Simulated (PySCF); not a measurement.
# SbH (triplet) with other numerical set-ups

Aim: see how much the energy and properties of SbH (triplet) depend on the numerical set-up.

The runs use PySCF 2.14.0; method and basis as typed in the scripts.

3 further runs of the same task are left out: 1 for a known fault of the program, 2 that didn't finish.

## (1) The starting structure

SbH (triplet): 2 atoms, charge 0, spin multiplicity 3.

Bond lengths: Sb1–H2 1.938 Å.

## (2) The run that the others are compared with

input.py

```python
from pyscf import gto, scf, mp

mol = gto.M(
    atom='Sb 0 0 0; H 0 0 1.938',
    basis='ano-rcc-vdzp',
    charge=0,
    spin=2,
    symmetry=True,
    verbose=4,
)
mf = scf.UHF(mol)
mf = mf.sfx2c1e()
mf.kernel()
mp.MP2(mf).kernel()
mf.dip_moment()
print('orbital energies (hartree):', [e[max(0, n-3):n+3].round(4) for e, n in zip(mf.mo_energy, mol.nelec)])
```

Command:

```sh
OMP_NUM_THREADS=1 python input.py
```

Its log is not repeated here.

It gives: E(SCF) = -6478.474970 Eh, 11 cycles, E(MP2) − E(SCF) = -0.47218 Eh, ⟨S²⟩ = 2.033, μ = 0.58 D (of the SCF density).

The bond length is a typed value, not an optimised one. The triplet is typed in the script; nothing here shows that it is the ground state.

## (3) X2c-svpall

Edit 1 changes basis set: ano-rcc-vdzp → x2c-svpall.

input.py, as its differences from that of step 2:

```diff
@@ -4,3 +4,3 @@
     atom='Sb 0 0 0; H 0 0 1.938',
-    basis='ano-rcc-vdzp',
+    basis='x2c-svpall',
     charge=0,
```

Command:

```sh
OMP_NUM_THREADS=1 python input.py
```

Standard output (excerpt; [...] marks lines left out):

```text
[lines on the frontier levels of each cycle are left out]
PySCF version 2.14.0

[INPUT] verbose = 4
[INPUT] num. atoms = 2
[INPUT] num. electrons = 52
[INPUT] charge = 0
[INPUT] spin (= nelec alpha-beta = 2S) = 2
[INPUT] symmetry True subgroup None
[INPUT] Mole.unit = angstrom
[INPUT] Symbol           X                Y                Z      unit          X                Y                Z       unit  Magmom
[INPUT]  1 Sb     0.000000000000   0.000000000000   0.000000000000 AA    0.000000000000   0.000000000000   0.000000000000 Bohr   0.0
[INPUT]  2 H      0.000000000000   0.000000000000   1.938000000000 AA    0.000000000000   0.000000000000   3.662289229407 Bohr   0.0

nuclear repulsion = 13.9257160768421
point group symmetry = Coov
symmetry origin: [0.         0.         0.07042864]
symmetry axis x: [1. 0. 0.]
symmetry axis y: [0. 1. 0.]
symmetry axis z: [0. 0. 1.]
num. orbitals of irrep A1 = 17
num. orbitals of irrep E1x = 9
num. orbitals of irrep E1y = 9
num. orbitals of irrep E2x = 3
num. orbitals of irrep E2y = 3
number of shells = 5
number of NR pGTOs = 112
number of NR cGTOs = 41
basis = x2c-svpall
ecp = {}

******** <class 'pyscf.x2c.sfx2c1e.sfX2C1eSymAdaptedUHF'> ********
method = sfX2C1eSymAdaptedUHF
initial guess = minao
damping factor = 0
level_shift factor = 0
DIIS = <class 'pyscf.scf.diis.CDIIS'>
diis_start_cycle = 1
diis_space = 8
diis_damp = 0
SCF conv_tol = 1e-09
SCF conv_tol_grad = None
SCF max_cycles = 50
direct_scf = True
direct_scf_tol = 1e-13
number electrons alpha = 27  beta = 25

******** <class 'pyscf.x2c.sfx2c1e.SpinFreeX2CHelper'> ********
approx = 1e
xuncontract = 1
Freeze 0 electrons in irreps []
    52 free electrons in irreps A1 E1x E1y E2x E2y
Set gradient conv threshold to 3.16228e-05
init E= -6477.45715268129

cycle= 1 E= -6477.93186556776  delta_E= -0.475  |g|= 0.0876  |ddm|= 1.13
cycle= 2 E= -6477.94086674602  delta_E= -0.009  |g|= 0.0298  |ddm|= 0.204
cycle= 3 E= -6477.94217834822  delta_E= -0.00131  |g|= 0.0111  |ddm|= 0.0729
cycle= 4 E= -6477.94239928962  delta_E= -0.000221  |g|= 0.00585  |ddm|= 0.0271
cycle= 5 E= -6477.9425214329  delta_E= -0.000122  |g|= 0.00337  |ddm|= 0.0232
cycle= 6 E= -6477.94258536769  delta_E= -6.39e-05  |g|= 0.00239  |ddm|= 0.0167
cycle= 7 E= -6477.94264732325  delta_E= -6.2e-05  |g|= 0.0011  |ddm|= 0.0281
cycle= 8 E= -6477.94266124904  delta_E= -1.39e-05  |g|= 0.000285  |ddm|= 0.0184
cycle= 9 E= -6477.94266168264  delta_E= -4.34e-07  |g|= 4.09e-05  |ddm|= 0.00326
cycle= 10 E= -6477.94266168679  delta_E= -4.16e-09  |g|= 7.08e-06  |ddm|= 0.00026
cycle= 11 E= -6477.94266168689  delta_E= -9.09e-11  |g|= 1.57e-06  |ddm|= 3.72e-05
Extra cycle  E= -6477.94266168689  delta_E= -5.46e-12  |g|= 7.9e-07  |ddm|= 3.81e-06
converged SCF energy = -6477.94266168689  <S^2> = 2.0324685  2S+1 = 3.0215681

******** <class 'pyscf.mp.ump2.UMP2'> ********
nocc = (np.int64(27), np.int64(25)), nmo = (41, 41)
E(UMP2) = -6478.03777248243  E_corr = -0.0951107955432529
E(SCS-UMP2) = -6478.0352237095  E_corr = -0.0925620226123037
E_corr(same-spin) = -0.024889536968769
E_corr(oppo-spin) = -0.0702212585744839
Dipole moment(X, Y, Z, Debye): -0.00000, -0.00000, -0.62011
orbital energies (hartree): [array([-0.3937, -0.3322, -0.3322,  0.1015,  0.2773,  0.4247]), array([-1.6021, -0.5914, -0.3849,  0.0375,  0.0375,  0.1219])]
```

Run time: 1.4 s. Hardware: 1 thread of Arm Neoverse V1, shared host.

Result: E(SCF) = -6477.942662 Eh (+14.4848 eV from the base), 11 cycles, E(MP2) − E(SCF) = -0.09511 Eh, ⟨S²⟩ = 2.032, μ = 0.62 D (of the SCF density).

## (4) Def2-tzvp (core potential on, X2C off)

Edit 2 changes basis set: ano-rcc-vdzp → def2-tzvp; core potential: off → on; spin-free X2C: on → off. The core potential changes with it: totals don't compare.

input.py, as its differences from that of step 2:

```diff
@@ -4,3 +4,4 @@
     atom='Sb 0 0 0; H 0 0 1.938',
-    basis='ano-rcc-vdzp',
+    basis='def2-tzvp',
+    ecp={'Sb': 'def2-tzvp'},
     charge=0,
@@ -11,3 +12,2 @@
 mf = scf.UHF(mol)
-mf = mf.sfx2c1e()
 mf.kernel()
```

Command:

```sh
OMP_NUM_THREADS=1 python input.py
```

Standard output:

```text
[lines on the frontier levels of each cycle are left out]
[... 4 set-up lines left out, the same as in an earlier log ...]
[INPUT] num. electrons = 24
[... 8 set-up lines left out, the same as in an earlier log ...]
nuclear repulsion = 6.28022489739938
[... 5 set-up lines left out, the same as in an earlier log ...]
num. orbitals of irrep A1 = 20
num. orbitals of irrep E1x = 11
num. orbitals of irrep E1y = 11
num. orbitals of irrep E2x = 5
num. orbitals of irrep E2y = 5
num. orbitals of irrep E3x = 2
num. orbitals of irrep E3y = 2
number of shells = 20
number of NR pGTOs = 99
number of NR cGTOs = 56
basis = def2-tzvp
ecp = {'Sb': 'def2-tzvp'}
[... 1 set-up line left out, the same as in an earlier log ...]
******** <class 'pyscf.scf.uhf_symm.SymAdaptedUHF'> ********
method = SymAdaptedUHF
[... 12 set-up lines left out, the same as in an earlier log ...]
number electrons alpha = 13  beta = 11
[... 1 set-up line left out, the same as in an earlier log ...]
    24 free electrons in irreps A1 E1x E1y E2x E2y E3x E3y
[... 1 set-up line left out, the same as in an earlier log ...]
init E= -200.492571295778

cycle= 1 E= -239.215043519356  delta_E= -38.7  |g|= 1.51  |ddm|= 10.7
cycle= 2 E= -239.721575886513  delta_E= -0.507  |g|= 0.667  |ddm|= 2.74
cycle= 3 E= -239.823763588656  delta_E= -0.102  |g|= 0.0546  |ddm|= 0.691
cycle= 4 E= -239.825163324124  delta_E= -0.0014  |g|= 0.0117  |ddm|= 0.0863
cycle= 5 E= -239.825368916658  delta_E= -0.000206  |g|= 0.00629  |ddm|= 0.0312
cycle= 6 E= -239.82543317947  delta_E= -6.43e-05  |g|= 0.00302  |ddm|= 0.0154
cycle= 7 E= -239.825469429523  delta_E= -3.63e-05  |g|= 0.0021  |ddm|= 0.0101
cycle= 8 E= -239.825501006556  delta_E= -3.16e-05  |g|= 0.00136  |ddm|= 0.0115
cycle= 9 E= -239.825523307507  delta_E= -2.23e-05  |g|= 0.000383  |ddm|= 0.0171
cycle= 10 E= -239.825524509477  delta_E= -1.2e-06  |g|= 0.000112  |ddm|= 0.00432
cycle= 11 E= -239.825524569828  delta_E= -6.04e-08  |g|= 3.09e-05  |ddm|= 0.000985
cycle= 12 E= -239.825524572862  delta_E= -3.03e-09  |g|= 4.76e-06  |ddm|= 0.000201
cycle= 13 E= -239.825524572912  delta_E= -5.06e-11  |g|= 1.13e-06  |ddm|= 1.93e-05
Extra cycle  E= -239.825524572914  delta_E= -1.96e-12  |g|= 5.44e-07  |ddm|= 2.41e-06
converged SCF energy = -239.825524572914  <S^2> = 2.029718  2S+1 = 3.019747

******** <class 'pyscf.mp.ump2.UMP2'> ********
nocc = (np.int64(13), np.int64(11)), nmo = (56, 56)
E(UMP2) = -240.190440503716  E_corr = -0.364915930801525
E(SCS-UMP2) = -240.154985656989  E_corr = -0.32946108407464
E_corr(same-spin) = -0.125120807177527
E_corr(oppo-spin) = -0.239795123623998
Dipole moment(X, Y, Z, Debye):  0.00000,  0.00000, -0.67076
orbital energies (hartree): [array([-0.3978, -0.3346, -0.3346,  0.0795,  0.1938,  0.1938]), array([-1.6176, -0.5942, -0.3891,  0.0183,  0.0183,  0.0964])]
```

It took 1.3 s on 1 thread of Arm Neoverse V1, shared host.

Outcome: E(SCF) = -239.825525 Eh, 13 cycles, E(MP2) − E(SCF) = -0.36492 Eh, ⟨S²⟩ = 2.030, μ = 0.67 D (of the SCF density).

## (5) Side by side

| run | E(SCF) (hartree) | from base (eV) | cycles | gap, α spin (eV) | SCF dipole (D) | functions | after the SCF |
| --- | --- | --- | --- | --- | --- | --- | --- |
| base | -6478.474970 | 0 | 11 | 11.18 | 0.58 | 48 | MP2 correlation -12.849 eV |
| x2c-svpall | -6477.942662 | +14.4848 | 11 | 11.80 | 0.62 | 41 | MP2 correlation -2.588 eV |
| def2-tzvp (core potential on, X2C off) | -239.825525 | not comparable | 13 | 11.27 | 0.67 | 56 | MP2 correlation -9.930 eV |

Wall time on 1 thread of Arm Neoverse V1, shared host, start-up included: base 4.9 s; x2c-svpall 1.4 s; def2-tzvp (core potential on, X2C off) 1.3 s.

**Reading.** x2c-svpall (41 functions) gives an energy 14.48 eV higher than ano-rcc-vdzp (48).
